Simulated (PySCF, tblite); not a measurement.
# C₆H₈BrFO: geometry, infrared bands and NMR shifts

Wanted: the infrared bands and NMR shifts of C₆H₈BrFO (`CC/C(C(=O)Br)=C(/C)F`), by calculation.

Programs: tblite 0.8.0 and PySCF 2.14.0, with density-fitted response routines of our own. Each step states its level of theory. These are calculated values for one molecule in the gas phase, unless marked as measured. Atoms are numbered from 0 throughout.

### 1 The starting structure

17 atoms, charge 0, multiplicity 1; geometry from: force field or distance geometry start.

Bonds of the start (Å): C0–C1 1.54, C1–C2 1.49, C2–C3 1.50, C3–O4 1.23, C3–Br5 1.90, C2–C6 1.35, C6–C7 1.49, C6–F8 1.36, C0–H9 1.10, C0–H10 1.08, C0–H11 1.10, C1–H12 1.08, C1–H13 1.10, C7–H14 1.10, C7–H15 1.10, C7–H16 1.10.

### 2 Optimising the geometry with GFN2-xTB

The job: settings as JSON, then the geometry in Å.

```
{"job": {"kind": "relax", "xc": "GFN2-xTB", "basis": "xTB"}, "charge": 0, "multiplicity": 1}
C      2.174000     0.150000     0.892600
C      1.412300    -0.227500    -0.386200
C     -0.046900     0.068900    -0.284900
C     -0.490500     1.501000    -0.247600
O     -1.404300     1.902800     0.468800
Br     0.402500     2.802700    -1.304500
C     -0.985500    -0.896200    -0.215200
C     -2.466600    -0.721300    -0.154300
F     -0.539200    -2.184900    -0.219400
H      2.103400     1.227300     1.092500
H      3.220400    -0.115200     0.799500
H      1.756600    -0.376700     1.766100
H      1.859200     0.273100    -1.230100
H      1.584100    -1.302900    -0.557300
H     -2.819600     0.149600    -0.727700
H     -2.811700    -0.636200     0.890800
H     -2.955200    -1.602300    -0.593100
```

Command:

```console
$ OMP_NUM_THREADS=1 python probes_run.py task.json out
```

One launch serves the whole session: the jobs run in the order shown.

Standard output:

```text
step      E/eV     max force
  0    -810.49890    3.036
  1    -810.57465    3.139
  2    -810.64693    0.534
  3    -810.66611    0.439
  4    -810.68411    0.316
  5    -810.68947    0.280
  6    -810.69781    0.212
  7    -810.70171    0.162
  8    -810.70468    0.170
  9    -810.70758    0.181
 10    -810.71046    0.159
 11    -810.71227    0.104
 12    -810.71354    0.101
 13    -810.71493    0.139
 14    -810.71676    0.191
 15    -810.71859    0.171
 16    -810.72006    0.101
 17    -810.72130    0.091
 18    -810.72258    0.104
 19    -810.72396    0.127
 20    -810.72531    0.102
 21    -810.72664    0.102
 22    -810.72827    0.119
 23    -810.73048    0.148
 24    -810.73317    0.127
 25    -810.73593    0.133
 26    -810.73857    0.127
 27    -810.74091    0.147
 28    -810.74277    0.163
 29    -810.74405    0.108
 30    -810.74487    0.054
 31    -810.74555    0.055
 32    -810.74619    0.095
 33    -810.74666    0.048
 34    -810.74702    0.103
 35    -810.74738    0.045
 36    -810.74783    0.080
 37    -810.74804    0.072
 38    -810.74827    0.024
 39    -810.74841    0.024
 40    -810.74857    0.057
 41    -810.74870    0.056
 42    -810.74881    0.027
 43    -810.74892    0.025
 44    -810.74906    0.063
 45    -810.74929    0.105
 46    -810.74961    0.118
 47    -810.74996    0.087
 48    -810.75030    0.050
 49    -810.75064    0.057
 50    -810.75096    0.091
 51    -810.75127    0.093
 52    -810.75157    0.069
 53    -810.75186    0.042
 54    -810.75212    0.052
 55    -810.75233    0.066
 56    -810.75247    0.032
 57    -810.75256    0.036
 58    -810.75262    0.040
 59    -810.75269    0.047
 60    -810.75283    0.046
 61    -810.75294    0.031
 62    -810.75304    0.023
 63    -810.75311    0.025
 64    -810.75319    0.031
 65    -810.75327    0.025
 66    -810.75333    0.019
 67    -810.75337    0.018
 68    -810.75340    0.019
 69    -810.75345    0.023
 70    -810.75349    0.020
 71    -810.75354    0.018
 72    -810.75358    0.016
 73    -810.75363    0.024
 74    -810.75370    0.032
 75    -810.75377    0.030
 76    -810.75385    0.026
 77    -810.75394    0.027
 78    -810.75406    0.026
 79    -810.75421    0.028
 80    -810.75436    0.031
 81    -810.75452    0.032
 82    -810.75468    0.030
 83    -810.75487    0.036
 84    -810.75506    0.033
 85    -810.75521    0.027
 86    -810.75533    0.022
 87    -810.75542    0.019
 88    -810.75548    0.023
 89    -810.75553    0.016
 90    -810.75556    0.014
 91    -810.75560    0.016
 92    -810.75564    0.020
 93    -810.75570    0.019
 94    -810.75582    0.031
 95    -810.75591    0.026
 96    -810.75604    0.030
 97    -810.75616    0.026
 98    -810.75629    0.024
 99    -810.75640    0.032
100    -810.75654    0.030
101    -810.75667    0.034
102    -810.75679    0.024
103    -810.75691    0.027
104    -810.75704    0.024
105    -810.75714    0.029
106    -810.75727    0.021
107    -810.75742    0.026
108    -810.75761    0.038
109    -810.75782    0.085
110    -810.75804    0.079
111    -810.75826    0.161
112    -810.75877    0.062
113    -810.75924    0.047
114    -810.75994    0.074
115    -810.75915    0.189
116    -810.76074    0.070
117    -810.76109    0.075
118    -810.76152    0.100
119    -810.76188    0.041
120    -810.76206    0.036
121    -810.76243    0.030
122    -810.76252    0.022
123    -810.76261    0.021
124    -810.76271    0.025
125    -810.76275    0.020
126    -810.76279    0.016
127    -810.76280    0.011
128    -810.76282    0.009
```

The steps of the relaxation: (not every step is listed)

```
step  energy from step 0 (eV)  largest force (eV/Å)
   0                   0.0000                3.0362
   1                  -0.0757                3.1393
   2                  -0.1480                0.5343
   3                  -0.1672                0.4394
   4                  -0.1852                0.3162
   5                  -0.1906                0.2805
   6                  -0.1989                0.2124
   7                  -0.2028                0.1623
   8                  -0.2058                0.1699
  19                  -0.2251                0.1267
  30                  -0.2460                0.0539
  41                  -0.2498                0.0559
  52                  -0.2527                0.0688
  63                  -0.2542                0.0250
  74                  -0.2548                0.0318
  85                  -0.2563                0.0269
  96                  -0.2571                0.0305
 107                  -0.2585                0.0263
 118                  -0.2626                0.1001
 123                  -0.2637                0.0205
 124                  -0.2638                0.0253
 125                  -0.2638                0.0195
 126                  -0.2639                0.0156
 127                  -0.2639                0.0115
 128                  -0.2639                0.0085
```

Distances of close pairs at the start and the end, largest changes first:

```
  bond  before (Å)  after (Å)  change (Å)
C3–Br5       1.900      1.978      +0.078
 C2–C3       1.500      1.449      -0.051
 C3–O4       1.229      1.190      -0.038
 C6–F8       1.364      1.343      -0.021
C0–H11       1.102      1.088      -0.014
C7–H15       1.104      1.090      -0.014
C1–H12       1.078      1.090      +0.012
C1–H13       1.102      1.091      -0.012
```

The final coordinates are the input of the step that follows.

### 3 Vibrational analysis with GFN2-xTB

The job: settings as JSON, then the geometry in Å.

```
{"job": {"kind": "ir", "xc": "GFN2-xTB", "basis": "xTB"}, "charge": 0, "multiplicity": 1}
C      2.116676     0.020202     0.878184
C      1.415208    -0.140033    -0.472093
C     -0.054850     0.155684    -0.359248
C     -0.579811     1.506042    -0.391405
O     -1.703352     1.872972    -0.250757
Br     0.768936     2.914464    -0.719843
C     -0.954760    -0.837011    -0.177186
C     -2.426106    -0.751694    -0.028894
F     -0.492674    -2.097148    -0.125867
H      2.005717     1.033082     1.256746
H      3.177047    -0.188486     0.768035
H      1.700738    -0.672849     1.606099
H      1.874645     0.525977    -1.202859
H      1.544207    -1.164940    -0.822470
H     -2.866989    -0.212996    -0.867075
H     -2.687901    -0.196916     0.872253
H     -2.843729    -1.754319     0.026469
```

Standard output:

```text
mode    cm-1     km/mol
  1      28.9      0.04
  2      86.8      0.20
  3     112.0      3.92
  4     139.2      1.47
  5     158.6      2.73
  6     194.1      2.08
  7     198.5      0.68
  8     221.4      0.32
  9     341.3      0.77
 10     364.9      0.35
 11     382.1      2.57
 12     411.4      1.52
 13     490.6      6.28
 14     520.9      1.86
 15     627.4     43.87
 16     662.9     28.62
 17     767.9    144.57
 18     825.5     69.33
 19     951.5      8.85
 20    1007.4     16.43
 21    1018.1     12.93
 22    1037.8     63.76
 23    1084.2      6.30
 24    1140.0      4.80
 25    1211.5     47.91
 26    1231.4     79.37
 27    1280.5     86.00
 28    1317.7      5.90
 29    1394.3     45.24
 30    1414.0      5.91
 31    1428.9     13.82
 32    1439.9      0.75
 33    1483.0      7.11
 34    1494.7      3.22
 35    1496.7      2.84
 36    1615.4    381.35
 37    1785.8    318.63
 38    2996.6     14.81
 39    3000.6      0.23
 40    3005.9     10.86
 41    3023.5      3.04
 42    3038.9     26.95
 43    3048.2     29.97
 44    3050.1      5.11
 45    3054.2     16.79
```

Hardware: 1 thread of Arm Neoverse V1, shared host.

Which atoms move in the most intense modes:

```
cm⁻¹  km/mol                                  atoms
 768   144.6              C3 34 %, F8 18 %, C7 15 %
 826    69.3  H13 24 %, H12 22 %, H9 16 %, H11 16 %
1038    63.8             H13 24 %, C3 11 %, C2 11 %
1212    47.9                       C6 38 %, C2 14 %
1231    79.4                      H12 26 %, C6 23 %
1280    86.0                      C2 46 %, H13 25 %
1615   381.4                       C6 49 %, C2 44 %
1786   318.6                       C3 59 %, O4 37 %
```

### 4 Nuclear shieldings: PBE0/pcSseg-1

Same as in step 3 but for these lines:

```diff
@@ -1,2 +1,2 @@
-{"job": {"kind": "ir", "xc": "GFN2-xTB", "basis": "xTB"}, "charge": 0, "multiplicity": 1}
+{"job": {"kind": "nmr", "xc": "PBE0", "basis": "pcSseg-1"}, "charge": 0, "multiplicity": 1}
 C      2.116676     0.020202     0.878184
```

With the program's defaults for keys left out, this is: GIAO PBE0/pcSseg-1 NMR shielding, non-relativistic, gas phase.

Standard output:

```text
coarse grid: 68672 points
cycle   1  E = -2981.4210839399  dE =  9.898e-02  |g| = 1.145e+00  |ddm| = 3.918e+00
cycle   2  E = -2980.7426131399  dE =  6.785e-01  |g| = 2.097e+00  |ddm| = 2.454e+00
cycle   3  E = -2981.5613836850  dE = -8.188e-01  |g| = 4.452e-01  |ddm| = 2.130e+00
cycle   4  E = -2981.5967906453  dE = -3.541e-02  |g| = 1.633e-01  |ddm| = 5.409e-01
cycle   5  E = -2981.6018291894  dE = -5.039e-03  |g| = 4.623e-02  |ddm| = 1.672e-01
cycle   6  E = -2981.6021707826  dE = -3.416e-04  |g| = 1.165e-02  |ddm| = 4.420e-02
cycle   7  E = -2981.6021991534  dE = -2.837e-05  |g| = 2.911e-03  |ddm| = 1.209e-02
cycle   8  E = -2981.6022009054  dE = -1.752e-06  |g| = 9.681e-04  |ddm| = 3.600e-03
final grid: 146112 points
cycle   9  E = -2981.6021054243  dE =  1.723e-07  |g| = 1.578e-03  |ddm| = 4.123e-03
cycle  10  E = -2981.6021042947  dE =  1.130e-06  |g| = 2.809e-03  |ddm| = 3.633e-03
cycle  11  E = -2981.6021059277  dE = -1.633e-06  |g| = 3.472e-04  |ddm| = 2.410e-03
cycle  12  E = -2981.6021059518  dE = -2.415e-08  |g| = 4.074e-05  |ddm| = 3.351e-04
cycle  13  E = -2981.6021059522  dE = -3.365e-10  |g| = 1.564e-05  |ddm| = 5.576e-05
converged SCF energy = -2981.6021059522

GIAO shielding tensors (ppm)
atom      isotropic    diamagn.    paramagn.     s11        s22        s33       span
  0 C      169.647     246.194     -76.547    155.751    166.247    186.944     31.192
  1 C      160.810     244.037     -83.226    151.365    161.123    169.942     18.577
  2 C       61.454     267.037    -205.582    -25.815     82.376    127.802    153.618
  3 C        0.800     244.763    -243.963    -86.228     30.722     57.905    144.133
  4 O     -268.432     400.281    -668.713   -710.593   -295.603    200.900    911.492
  5 Br    1621.546    3124.606   -1503.060    759.112   1340.272   2765.252   2006.140
  6 C       -0.930     250.899    -251.829   -101.326     27.956     70.580    171.907
  7 C      162.146     249.269     -87.123    150.479    152.426    183.533     33.054
  8 F      212.942     476.910    -263.968    101.175    217.163    320.488    219.313
  9 H       30.084      29.506       0.578     24.595     31.502     34.155      9.561
 10 H       30.564      28.002       2.561     26.418     26.959     38.314     11.896
 11 H       30.877      30.203       0.674     26.310     29.624     36.698     10.388
 12 H       28.933      29.949      -1.016     24.035     29.075     33.690      9.655
 13 H       28.893      30.874      -1.981     24.417     28.189     34.072      9.655
 14 H       28.921      28.747       0.173     24.758     28.263     33.741      8.983
 15 H       28.972      29.284      -0.312     25.026     27.870     34.019      8.993
 16 H       29.489      27.512       1.977     24.739     28.403     35.325     10.585
```

Run time: 54 s. Hardware: 1 thread of Arm Neoverse V1, shared host; peak memory 0.93 GiB.

The references, computed at this level on geometries of the same kind, shield at (ppm): 1H TMS 31.72, 13C TMS 186.9, 19F CFCl3 170.9, 17O H2O 336.1, 79Br HBr 2622. Their shielding less the atom's gives the shift. The references are single molecules in the gas phase, so shifts against H2O, NH3, PH3, H3PO4 or CFCl3 are not on the usual liquid scales and can be off by tens of ppm. Atoms listed in one row are averaged.

```
        atoms                           environment  σ (ppm)  δ (ppm)  δ scaled to CDCl3
           C6            β carbon of a C=C–C=O unit     -0.9    187.9              181.4
           C3                       carbonyl carbon      0.8    186.1              164.9
           C2            α carbon of a C=C–C=O unit     61.5    125.5              120.5
           C1                       allylic sp3 CH2    160.8     26.1               23.6
           C7                 allylic methyl carbon    162.1     24.8               22.3
           C0                         methyl carbon    169.6     17.3               14.9
     H12, H13        hydrogen on an allylic sp3 CH2    28.91     2.80               2.75
H14, H15, H16  hydrogen on an allylic methyl carbon    29.13     2.59               2.55
 H9, H10, H11           hydrogen on a methyl carbon    30.51     1.21               1.24
           O4                       carbonyl oxygen   -268.4    604.5                  –
          Br5                   bromine bonded to C     1622     1001                  –
           F8                      vinylic fluorine    212.9    -42.0                  –
```

The scaled column applies a straight-line fit of computed shieldings to shifts measured in CDCl3, with any fitted terms for Cl, Br or S neighbours, and one for carbons that bear F (root-mean-square error 0.16 ppm for H, 1.9 ppm for C).

The run also stored atomic charges by several schemes (e):

```
atoms  Mulliken    IAO  Hirshfeld  ESP fit
   C0     -0.26  -0.41      -0.12    -0.10
   C1     -0.11  -0.26      -0.08     0.11
   C2     -0.40  -0.12      -0.04    -0.40
   C3      0.32   0.31       0.16     0.41
   O4     -0.32  -0.36      -0.19    -0.38
  Br5     -0.19  -0.10      -0.05    -0.12
   C6      0.31   0.37       0.14     0.58
   C7     -0.20  -0.45      -0.12    -0.70
   F8     -0.26  -0.25      -0.05    -0.19
```

Mayer bond orders: C0–C1 1.03, C1–C2 1.06, C2–C3 0.99, C3–O4 2.00, C3–Br5 0.95, C2–C6 1.61, C6–C7 1.11, C6–F8 0.96.

The fields below are evaluated on a grid from the run's orbitals.

Frontier orbitals at PBE0/pcSseg-1, with the share of their density that lies nearest to each atom:

```
orbital  energy (eV)                                  lies on
   HOMO        -7.88               C2 30 %; C6 21 %; Br5 12 %
   LUMO        -2.03  C3, C6 about 28 % each; O4 18 %; C2 8 %
```

ELF in a plane through or near 6 of the atoms.

Values, 10 rows by 14 columns:
```
0.00 0.00 0.00 0.00 0.00 0.00 0.00 0.00 0.00 0.00 0.00 0.00 0.00 0.00
0.00 0.00 0.00 0.00 0.00 0.00 0.00 0.00 0.00 0.00 0.00 0.00 0.00 0.00
0.00 0.00 0.00 0.00 0.00 0.00 0.00 0.12 0.23 0.06 0.00 0.00 0.00 0.00
0.00 0.00 0.08 0.26 0.02 0.05 0.02 0.85 0.48 0.20 0.84 0.97 0.04 0.00
0.00 0.00 0.93 0.95 0.43 0.69 0.40 0.39 0.35 0.78 0.84 0.77 0.06 0.00
0.00 0.00 0.08 0.11 0.22 0.53 0.89 0.49 0.51 0.49 0.99 0.91 0.04 0.00
0.00 0.00 0.00 0.00 0.05 0.18 0.22 0.38 0.49 0.26 0.14 0.46 0.00 0.00
0.00 0.00 0.00 0.35 0.83 0.39 0.21 0.38 0.66 0.70 0.08 0.00 0.00 0.00
0.00 0.00 0.00 0.08 0.42 0.72 0.87 0.41 0.02 0.07 0.00 0.00 0.00 0.00
0.00 0.00 0.00 0.00 0.02 0.22 0.33 0.05 0.00 0.00 0.00 0.00 0.00 0.00
```
The map spans 11.5 Å across and 10.9 Å up, centred on the molecule. Atoms in the plane (x, y in Å): C2 (0.1, -0.2), C3 (0.3, -1.6), Br5 (-1.2, -2.8), C6 (1.1, 0.6), F8 (0.9, 1.9), H14 (2.9, -0.4).

On the surface of density 0.002 e/bohr³ the electrostatic potential runs from -1.23 V near O4 to 1.06 V near H16.

### 5 Results

| quantity | value |
| --- | --- |
| strongest single infrared mode (GFN2-xTB) | 1615 cm⁻¹, 381 km/mol |
| zero-point energy (GFN2-xTB) | 79.5 kcal/mol |
| 13C shifts against TMS (PBE0/pcSseg-1) | 187.9, 186.1, 125.5, 26.1, 24.8, 17.3 ppm |
| 1H shifts against TMS (PBE0/pcSseg-1, means over atoms taken as alike) | 2.80, 2.59, 1.21 ppm |
| 17O shifts against H2O (PBE0/pcSseg-1) | 604.5 ppm |
| 79Br shifts against HBr (PBE0/pcSseg-1) | 1001 ppm |
| 19F shifts against CFCl3 (PBE0/pcSseg-1) | -42.0 ppm |
| surface potential, least and greatest | -1.23 V and 1.06 V |

In words: Over 128 steps the energy fell by 0.264 eV; of the close pairs, C3–Br5 changed most, 1.900 to 1.978 Å. No mode is imaginary among the 45: a minimum at this level. The strongest single mode, at 1615 cm⁻¹, moves mainly C6 and C2. Unscaled tight-binding wavenumbers are off by several per cent, some by more. Its intensities can rank the bands wrongly. C3 stands next to heavy halogen, whose spin-orbit shielding this run leaves out, so the computed shift lies too far downfield, most of all for carbon beside Br or I. The most deshielded hydrogen is H12, H13 (mean) (hydrogen on an allylic sp3 CH2), at 2.80 ppm: allylic position. At PBE0/pcSseg-1: Shielding is most anisotropic at Br5 (span 2006 ppm, paramagnetic term -1503 ppm). At PBE0/pcSseg-1, counted by nearest atom on the grid, the HOMO lies on C2 30 %; C6 21 %, the LUMO on C3, C6 about 28 % each; O4 18 %. Spin-orbit coupling is left out, which matters for shieldings and couplings at and beside the heavy atoms.
